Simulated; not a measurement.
**C2H6AlI: geometry optimisation**

The task: find the minimum of C2H6AlI nearest to the start.

Computed with an electronic-structure code. Level: RKS r2SCAN0-D4/def2-SVP.

## (1) Starting geometry

10 atoms, charge 0, spin multiplicity 1.

Atoms are counted from 1 here; the program's logs count them from 0.

Bond lengths: C1–C2 1.534 Å, C1–H5 1.110 Å, C1–H6 1.111 Å, C1–H7 1.110 Å, C2–Al3 1.967 Å, C2–H8 1.116 Å, C2–H9 1.116 Å, Al3–I4 2.503 Å, Al3–H10 1.597 Å. Angles: C2–C1–H5 111.9°, C2–C1–H6 112.0°, C2–C1–H7 111.7°, H5–C1–H6 107.3°, H5–C1–H7 106.4°, H6–C1–H7 107.3°, C1–C2–Al3 118.4°, C1–C2–H8 111.1°, C1–C2–H9 111.0°, Al3–C2–H8 105.9°, Al3–C2–H9 105.4°, H8–C2–H9 103.8°, C2–Al3–I4 119.1°, C2–Al3–H10 124.3°, I4–Al3–H10 116.6°.

Coordinates:

```
C    -0.9836    0.8217    0.3659
C     0.1072   -0.2068    0.6917
Al    1.1900   -0.9218   -0.7862
I     0.7136   -0.1628   -3.1233
H    -1.7235    0.4239   -0.3596
H    -1.5453    1.1342    1.2721
H    -0.5584    1.7396   -0.0907
H     0.8336    0.1997    1.4349
H    -0.3244   -1.1009    1.2023
H     2.3738   -1.9778   -0.6042
```

## (2) Relaxation

File input.yaml:

```yaml
crystal:
  periodic: [false, false, false]
  atoms:
    - { symbol: C, position_ang: [-0.983575, 0.821656, 0.365929] }
    - { symbol: C, position_ang: [0.107165, -0.206844, 0.691679] }
    - { symbol: Al, position_ang: [1.190045, -0.921835, -0.786243] }
    - { symbol: I, position_ang: [0.7136, -0.162778, -3.123307] }
    - { symbol: H, position_ang: [-1.723497, 0.423873, -0.359586] }
    - { symbol: H, position_ang: [-1.545291, 1.134229, 1.272108] }
    - { symbol: H, position_ang: [-0.558392, 1.73959, -0.0907] }
    - { symbol: H, position_ang: [0.833627, 0.199666, 1.434917] }
    - { symbol: H, position_ang: [-0.324445, -1.100919, 1.202327] }
    - { symbol: H, position_ang: [2.373763, -1.977838, -0.604223] }
basis:
  gaussian: { orbitals: def2-SVP }
hamiltonian:
  xc: { name: r2SCAN0 }
  dispersion: d4
output:
  forces: true
relax:
  f_tol: 0.003
  max_steps: 120
```

On the command line:

```console
$ dft run input.yaml --threads 1 --pin off --max-ram 2560MiB --backend cpu --events-out ev --progress --plain --runs-dir out
```

Standard output:

```text
Warning: RAYON_NUM_THREADS=1 ignored (pool sized by the plan → 1); use --threads N
The last accepted step is kept in <dir> (removed where the run ends without a failure and the disk answers)
Engine: dft, aarch64-unknown-linux-gnu
Functional definition: r2SCAN0
  parameter a = 0.25
  parameter k0 = 0.174
  parameter k1 = 0.065
  parameter a1 = 4.9479
  exchange = (1 - a)*r2scan_x(k0 = k0, k1 = k1, a1 = a1) + a*exact_x
  correlation = r2scan_c
1202 factors; integrals over basis functions are off by at most 2.7e-4 eV
mean field evaluation 1: about -16862.4195 eV, gradient 4.5e1 eV
mean field evaluation 2: about -16860.2090 eV, gradient 5.2e1 eV
mean field evaluation 4: about -16867.6687 eV, gradient 1.5e0 eV
mean field evaluation 8: about -16867.6957 eV, gradient 8.1e-2 eV
mean field evaluation 16: about -16867.6957 eV, gradient 4.6e-5 eV
mean field -16867.69571987 eV, -619.8763843705 hartree, gradient 4.6e-5 eV, S^2 0.000000; 0 other end points of the search recorded, 0 dependent functions left out
the calculation of the forces begins
reference -16867.69572858 eV, -619.8763846906 hartree; 28, 28 occupied and 74, 74 virtual orbitals, 1202 factors
relax step   1: F+E_penalty+E_count = -16867.75733602 eV  Δ(F+E_penalty+E_count) = +0.000e0 eV  max|allowed force component| = 3.693e-1 eV/Å  Δτ_max = 0.0000 Å  (26 SCF iters, accepted)
these checks for a lower state are left out or cut short: starts, cluster_reference, orbital_swaps, neighbouring_geometries, increment
1202 factors; integrals over basis functions are off by at most 2.6e-4 eV
mean field -16867.71777831 eV, -619.8771950031 hartree, gradient 7.6e-6 eV, S^2 0.000000; 0 other end points of the search recorded, 0 dependent functions left out
the calculation of the forces begins
reference -16867.71778697 eV, -619.8771953215 hartree; 28, 28 occupied and 74, 74 virtual orbitals, 1202 factors
relax step   2: F+E_penalty+E_count = -16867.77970881 eV  Δ(F+E_penalty+E_count) = -2.237e-2 eV  max|allowed force component| = 1.920e-1 eV/Å  Δτ_max = 0.0304 Å  (31 SCF iters, accepted)
these checks for a lower state are left out or cut short: starts, cluster_reference, orbital_swaps, neighbouring_geometries, increment
1202 factors; integrals over basis functions are off by at most 2.5e-4 eV
mean field -16867.71991708 eV, -619.8772736013 hartree, gradient 7.5e-6 eV, S^2 0.000000; 0 other end points of the search recorded, 0 dependent functions left out
the calculation of the forces begins
reference -16867.71992573 eV, -619.8772739194 hartree; 28, 28 occupied and 74, 74 virtual orbitals, 1202 factors
relax step   3: F+E_penalty+E_count = -16867.78182483 eV  Δ(F+E_penalty+E_count) = -2.116e-3 eV  max|allowed force component| = 2.553e-2 eV/Å  Δτ_max = 0.0100 Å  (31 SCF iters, accepted)
these checks for a lower state are left out or cut short: starts, cluster_reference, orbital_swaps, neighbouring_geometries, increment
1202 factors; integrals over basis functions are off by at most 2.5e-4 eV
mean field evaluation 32: about -16867.7199 eV, gradient 1.5e-1 eV
mean field -16867.71998449 eV, -619.8772760788 hartree, gradient 7.1e-6 eV, S^2 0.000000; 0 other end points of the search recorded, 0 dependent functions left out
the calculation of the forces begins
reference -16867.71999315 eV, -619.8772763969 hartree; 28, 28 occupied and 74, 74 virtual orbitals, 1202 factors
relax step   4: F+E_penalty+E_count = -16867.78188667 eV  Δ(F+E_penalty+E_count) = -6.184e-5 eV  max|allowed force component| = 7.168e-3 eV/Å  Δτ_max = 0.0043 Å  (22 SCF iters, accepted)
these checks for a lower state are left out or cut short: starts, cluster_reference, orbital_swaps, neighbouring_geometries, increment
1202 factors; integrals over basis functions are off by at most 2.5e-4 eV
mean field -16867.71999806 eV, -619.8772765774 hartree, gradient 7.6e-5 eV, S^2 0.000000; 0 other end points of the search recorded, 0 dependent functions left out
the calculation of the forces begins
reference -16867.72000671 eV, -619.8772768955 hartree; 28, 28 occupied and 74, 74 virtual orbitals, 1202 factors
relax step   5: F+E_penalty+E_count = -16867.78189835 eV  Δ(F+E_penalty+E_count) = -1.168e-5 eV  max|allowed force component| = 2.823e-3 eV/Å  Δτ_max = 0.0025 Å  (20 SCF iters, accepted)
these checks for a lower state are left out or cut short: starts, cluster_reference, orbital_swaps, neighbouring_geometries, increment
1202 factors; integrals over basis functions are off by at most 2.5e-4 eV
mean field -16867.72001725 eV, -619.8772772828 hartree, gradient 1.0e-5 eV, S^2 0.000000; 0 other end points of the search recorded, 0 dependent functions left out
the calculation of the forces begins
reference -16867.72002591 eV, -619.8772776009 hartree; 28, 28 occupied and 74, 74 virtual orbitals, 1202 factors
relax step   6: F+E_penalty+E_count = -16867.78190983 eV  Δ(F+E_penalty+E_count) = -1.148e-5 eV  max|allowed force component| = 4.282e-3 eV/Å  Δτ_max = 0.0059 Å  (22 SCF iters, accepted)
these checks for a lower state are left out or cut short: starts, cluster_reference, orbital_swaps, neighbouring_geometries, increment
1202 factors; integrals over basis functions are off by at most 2.5e-4 eV
mean field -16867.72002897 eV, -619.8772777134 hartree, gradient 8.9e-5 eV, S^2 0.000000; 0 other end points of the search recorded, 0 dependent functions left out
the calculation of the forces begins
reference -16867.72003763 eV, -619.8772780315 hartree; 28, 28 occupied and 74, 74 virtual orbitals, 1202 factors
relax step   7: F+E_penalty+E_count = -16867.78191281 eV  Δ(F+E_penalty+E_count) = -2.989e-6 eV  max|allowed force component| = 1.455e-3 eV/Å  Δτ_max = 0.0032 Å  (20 SCF iters, accepted)
these checks for a lower state are left out or cut short: starts, cluster_reference, orbital_swaps, neighbouring_geometries, increment
1202 factors; integrals over basis functions are off by at most 2.5e-4 eV
mean field -16867.72002771 eV, -619.8772776672 hartree, gradient 1.6e-5 eV, S^2 0.000000; 0 other end points of the search recorded, 0 dependent functions left out
the calculation of the forces begins
reference -16867.72003637 eV, -619.8772779853 hartree; 28, 28 occupied and 74, 74 virtual orbitals, 1202 factors
relax step   8: F+E_penalty+E_count = -16867.78191709 eV  Δ(F+E_penalty+E_count) = -4.272e-6 eV  max|allowed force component| = 2.775e-3 eV/Å  Δτ_max = 0.0064 Å  (21 SCF iters, accepted)
these checks for a lower state are left out or cut short: starts, cluster_reference, orbital_swaps, neighbouring_geometries, increment
1202 factors; integrals over basis functions are off by at most 2.5e-4 eV
mean field -16867.72003337 eV, -619.8772778750 hartree, gradient 8.8e-6 eV, S^2 0.000000; 0 other end points of the search recorded, 0 dependent functions left out
the calculation of the forces begins
reference -16867.72004202 eV, -619.8772781931 hartree; 28, 28 occupied and 74, 74 virtual orbitals, 1202 factors
relax step   9: F+E_penalty+E_count = -16867.78192228 eV  Δ(F+E_penalty+E_count) = -5.189e-6 eV  max|allowed force component| = 3.898e-3 eV/Å  Δτ_max = 0.0041 Å  (22 SCF iters, accepted)
these checks for a lower state are left out or cut short: starts, cluster_reference, orbital_swaps, neighbouring_geometries, increment
1202 factors; integrals over basis functions are off by at most 2.5e-4 eV
mean field evaluation 64: about -16867.7198 eV, gradient 2.4e-1 eV
mean field -16867.72003424 eV, -619.8772779071 hartree, gradient 1.1e-5 eV, S^2 0.000000; 0 other end points of the search recorded, 0 dependent functions left out
the calculation of the forces begins
reference -16867.72004290 eV, -619.8772782251 hartree; 28, 28 occupied and 74, 74 virtual orbitals, 1202 factors
relax step  10: F+E_penalty+E_count = -16867.78192778 eV  Δ(F+E_penalty+E_count) = -5.507e-6 eV  max|allowed force component| = 3.139e-3 eV/Å  Δτ_max = 0.0098 Å  (22 SCF iters, accepted)
these checks for a lower state are left out or cut short: starts, cluster_reference, orbital_swaps, neighbouring_geometries, increment
1202 factors; integrals over basis functions are off by at most 2.5e-4 eV
mean field -16867.72003521 eV, -619.8772779427 hartree, gradient 5.7e-6 eV, S^2 0.000000; 0 other end points of the search recorded, 0 dependent functions left out
the calculation of the forces begins
reference -16867.72004387 eV, -619.8772782608 hartree; 28, 28 occupied and 74, 74 virtual orbitals, 1202 factors
relax step  11: F+E_penalty+E_count = -16867.78192907 eV  Δ(F+E_penalty+E_count) = -1.291e-6 eV  max|allowed force component| = 2.476e-3 eV/Å  Δτ_max = 0.0029 Å  (21 SCF iters, accepted)
1202 factors; integrals over basis functions are off by at most 2.5e-4 eV
mean field -16867.72003521 eV, -619.8772779427 hartree, gradient 5.7e-6 eV, S^2 0.000000; 1 other end points of the search recorded, 0 dependent functions left out
the calculation of the forces begins
reference -16867.72004387 eV, -619.8772782608 hartree; 28, 28 occupied and 74, 74 virtual orbitals, 1202 factors
Total energy: -16867.78193773 eV, -619.8795528183 hartree
Atom 0 at    -0.979504     0.811393     0.363341 Å, force    -0.000720     0.000526     0.000494 eV/Å
Atom 1 at     0.108888    -0.207905     0.682163 Å, force     0.001038    -0.000035    -0.002476 eV/Å
Atom 2 at     1.179821    -0.915349    -0.783424 Å, force     0.000602     0.001050     0.001077 eV/Å
Atom 3 at     0.739509    -0.137666    -3.097425 Å, force    -0.000097    -0.000344     0.000273 eV/Å
Atom 4 at    -1.726536     0.404950    -0.329109 Å, force    -0.000095     0.000114    -0.000126 eV/Å
Atom 5 at    -1.513268     1.135899     1.265766 Å, force     0.000028    -0.000181     0.000074 eV/Å
Atom 6 at    -0.568207     1.709510    -0.113075 Å, force     0.000144    -0.000196    -0.000047 eV/Å
Atom 7 at     0.825378     0.204328     1.413383 Å, force    -0.000034    -0.000390    -0.000060 eV/Å
Atom 8 at    -0.318524    -1.084005     1.199521 Å, force    -0.000183    -0.000519     0.000822 eV/Å
Atom 9 at     2.335443    -1.972355    -0.598240 Å, force    -0.000684    -0.000024    -0.000031 eV/Å
Dipole moment:    -0.051151    -0.023626     0.411919 e Å
```

It took 2.9 min on 1 thread of Arm Neoverse N1, shared host; peak memory 0.26 GiB.

The steps of the relaxation:

| step | energy from step 1 (eV) | largest force component (eV/Å) |
| --- | --- | --- |
| 1 | 0.0000 | 0.3693 |
| 2 | -0.0224 | 0.1920 |
| 3 | -0.0245 | 0.0255 |
| 4 | -0.0246 | 0.0072 |
| 5 | -0.0246 | 0.0028 |
| 6 | -0.0246 | 0.0043 |
| 7 | -0.0246 | 0.0015 |
| 8 | -0.0246 | 0.0028 |
| 9 | -0.0246 | 0.0039 |
| 10 | -0.0246 | 0.0031 |
| 11 | -0.0246 | 0.0025 |

Bonds that changed most:

| bond | before (Å) | after (Å) | change (Å) |
| --- | --- | --- | --- |
| Al3–I4 | 2.503 | 2.481 | -0.022 |
| Al3–H10 | 1.597 | 1.577 | -0.020 |
| C2–Al3 | 1.967 | 1.948 | -0.019 |
| C1–H6 | 1.111 | 1.098 | -0.013 |
| C1–H5 | 1.110 | 1.097 | -0.013 |
| C1–H7 | 1.110 | 1.097 | -0.013 |
| C2–H9 | 1.116 | 1.104 | -0.013 |
| C2–H8 | 1.116 | 1.104 | -0.012 |

## (3) What came out

| quantity | value |
| --- | --- |
| energy gained | 0.0246 eV |
| root mean square move | 0.029 Å |
| dipole moment | 2.00 D |

**Reading.** Bond lengths: C1–C2 1.525 Å, C1–H5 1.097 Å, C1–H6 1.098 Å, C1–H7 1.097 Å, C2–Al3 1.948 Å, C2–H8 1.104 Å, C2–H9 1.104 Å, Al3–I4 2.481 Å, Al3–H10 1.577 Å. Angles: C2–C1–H5 111.7°, C2–C1–H6 111.9°, C2–C1–H7 111.7°, H5–C1–H6 107.3°, H5–C1–H7 106.5°, H6–C1–H7 107.3°, C1–C2–Al3 118.5°, C1–C2–H8 110.6°, C1–C2–H9 110.6°, Al3–C2–H8 106.1°, Al3–C2–H9 106.1°, H8–C2–H9 103.7°, C2–Al3–I4 119.4°, C2–Al3–H10 123.9°, I4–Al3–H10 116.7°. No frequencies were computed here.
